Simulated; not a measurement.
# PBE/def2-SVP (core potential) run of CH6SeSn (SMILES [CH3][SnH2][SeH])

Aim: the electronic atomisation energy of CH6SeSn at PBE/def2-SVP (core potential), from 5 runs. 

The calculation is run with an electronic-structure code.

26 further runs of the same task are left out: 26 set aside as unsound or not needed.

## Step 1: Starting point

CH6SeSn: 9 atoms, total charge 0, spin state singlet. As SMILES, `[CH3][SnH2][SeH]`. The coordinates come from a PBE0-D4/def2-TZVP relaxation. This is one conformer, not always the lowest.

Bond lengths: C1–Sn2 2.136 Å, Sn2–Se3 2.540 Å, C1–H4 1.089 Å, C1–H5 1.090 Å, C1–H6 1.091 Å, Sn2–H7 1.710 Å, Sn2–H8 1.707 Å, Se3–H9 1.469 Å. Some angles: C1–Sn2–Se3 109.5°, C1–Sn2–H7 111.1°, C1–Sn2–H8 112.0°, Se3–Sn2–H7 109.1°, Se3–Sn2–H8 104.3°, Sn2–C1–H4 109.3°, Sn2–C1–H5 109.6°, Sn2–C1–H6 110.1°, Sn2–Se3–H9 92.2°, H7–Sn2–H8 110.6°.

## Step 2: The energy at PBE/def2-SVP (core potential)

The input, job.yaml:

```yaml
basis:
  gaussian:
    orbitals: def2-SVP
crystal:
  periodic: [false, false, false]
  atoms:
    - {symbol: C, position_ang: [-0.174500, 1.157500, -0.743700]}
    - {symbol: Sn, position_ang: [0.300500, -0.850100, -0.190700]}
    - {symbol: Se, position_ang: [0.644400, -0.976600, 2.322400]}
    - {symbol: H, position_ang: [0.629100, 1.819800, -0.423700]}
    - {symbol: H, position_ang: [-1.102000, 1.460200, -0.258200]}
    - {symbol: H, position_ang: [-0.295900, 1.229200, -1.825300]}
    - {symbol: H, position_ang: [-0.953000, -1.923600, -0.638000]}
    - {symbol: H, position_ang: [1.791400, -1.359500, -0.847800]}
    - {symbol: H, position_ang: [-0.751400, -0.603200, 2.587900]}
hamiltonian:
  xc: {name: PBE}
accuracy: high
output:
  orbitals: {seedname: orbitals}
```

Run with:

```bash
dft run job.yaml --threads 1 --pin off --max-ram 2610MiB --events-out events.jsonl --progress --plain --runs-dir runs
```

Output:

```text
Warning: RAYON_NUM_THREADS=1 ignored (pool sized by the plan → 1); use --threads N
Functional definition: PBE
  name "PBE"
  parameter kappa = 0.804
  parameter beta = 0.06672455060314922
  exchange = pbe_x(kappa = kappa, mu = beta*pi^2/3)
  correlation = pbe_c(beta = beta)
2314 factors; integrals over basis functions are off by at most 1.4e-8 eV
mean field evaluation 1: about -72287.9016 eV, gradient 5.5e1 eV
mean field evaluation 2: about -72274.0173 eV, gradient 8.0e1 eV
mean field evaluation 4: about -72295.5024 eV, gradient 5.3e0 eV
mean field evaluation 8: about -72295.5816 eV, gradient 3.2e-1 eV
mean field evaluation 16: about -72295.5820 eV, gradient 3.1e-5 eV
mean field -72295.58202065 eV, -2656.8136355533 hartree, gradient 2.4e-8 eV, S^2 0.000000; 0 other end points of the search recorded, 0 dependent functions left out
reference -72295.58202446 eV, -2656.8136356934 hartree; 34, 34 occupied and 68, 68 virtual orbitals, 2314 factors
Total energy: -72295.58202446 eV, -2656.8136356934 hartree
```

Wall time 11 s (1 thread of Arm Neoverse V1, shared host); peak memory 0.28 GiB.

## Step 3: The C atom, same level

The input, run.yaml:

```yaml
crystal:
  periodic: [false, false, false]
  atoms:
    - {symbol: C, position_ang: [0.000000, 0.000000, 0.000000]}
basis:
  gaussian:
    orbitals: def2-SVP
accuracy: high
hamiltonian:
  xc: pbe
magnetization:
  spin_polarized: true
  initial_magnetization: 2
```

Run the same way, it converges to -37.75124 Eh (log not shown).

## Step 4: The H atom

The input, in.yaml:

```yaml
crystal:
  periodic: [false, false, false]
  atoms:
    - {symbol: H, position_ang: [0.000000, 0.000000, 0.000000]}
basis:
  gaussian:
    orbitals: def2-SVP
magnetization:
  spin_polarized: true
  initial_magnetization: 1
accuracy: high
hamiltonian:
  xc: {name: PBE}
```

Run the same way, it converges to -0.49863 Eh (log not shown).

## Step 5: The Se atom

The input, run.yaml:

```yaml
crystal:
  periodic: [false, false, false]
  atoms:
    - symbol: Se
      position_ang: [0.000000, 0.000000, 0.000000]
basis:
  gaussian:
    orbitals: def2-SVP
magnetization:
  spin_polarized: true
  initial_magnetization: 2
hamiltonian:
  xc: pbe
accuracy: high
```

Run with:

```bash
dft run run.yaml --threads 1 --pin off --max-ram 2610MiB --events-out events.jsonl --progress --plain --runs-dir runs
```

Output:

```text
Warning: RAYON_NUM_THREADS=1 ignored (pool sized by the plan → 1); use --threads N
[... 6 set-up lines as earlier in the session ...]
310 factors; integrals over basis functions are off by at most 4.9e-9 eV
mean field evaluation 1: about -65329.8298 eV, gradient 5.6e0 eV
mean field evaluation 2: about -65329.9040 eV, gradient 3.2e0 eV
mean field evaluation 4: about -65329.9179 eV, gradient 1.3e-1 eV
mean field evaluation 8: about -65329.9172 eV, gradient 2.4e-4 eV
mean field evaluation 16: about -65329.8066 eV, gradient 3.9e0 eV
mean field evaluation 32: about -65329.9172 eV, gradient 2.7e-8 eV
mean field -65329.91723319 eV, -2400.8301761114 hartree, gradient 1.6e-8 eV, S^2 2.001568; 3 other end points of the search recorded, 0 dependent functions left out
reference -65329.91723484 eV, -2400.8301761720 hartree; 18, 16 occupied and 14, 16 virtual orbitals, 310 factors
Total energy: -65329.91723484 eV, -2400.8301761720 hartree
```

Wall time 2.5 s (1 thread of Arm Neoverse V1, shared host).

## Step 6: The Sn atom

The input, input.yaml:

```yaml
crystal:
  periodic: [false, false, false]
  atoms:
    - {symbol: Sn, position_ang: [0.000000, 0.000000, 0.000000]}
basis:
  gaussian: {orbitals: def2-SVP}
magnetization: {spin_polarized: true, initial_magnetization: 2}
hamiltonian: {xc: pbe}
accuracy: high
```

Run the same way, it converges to -214.24400 Eh (log not shown).

## Step 7: Summary of results

At PBE/def2-SVP (core potential):

| quantity | value |
| --- | --- |
| molecule: total energy | -2656.81364 Eh |
| molecule: HOMO energy | -5.44 eV |
| molecule: LUMO energy | -1.01 eV |
| molecule: HOMO–LUMO gap | 4.43 eV |
| C atom: total energy | -37.75124 Eh |
| C atom: ⟨S²⟩ | 2.002 |
| H atom: total energy | -0.49863 Eh |
| H atom: ⟨S²⟩ | 0.750 |
| Se atom: total energy | -2400.83018 Eh |
| Se atom: ⟨S²⟩ | 2.002 |
| Sn atom: total energy | -214.24400 Eh |
| Sn atom: ⟨S²⟩ | 2.002 |
| electronic atomisation energy | 27.115 eV |

What this shows: Taking the molecule apart into free atoms costs 27.11 eV (2616 kJ/mol), before zero-point energy and without spin-orbit coupling.
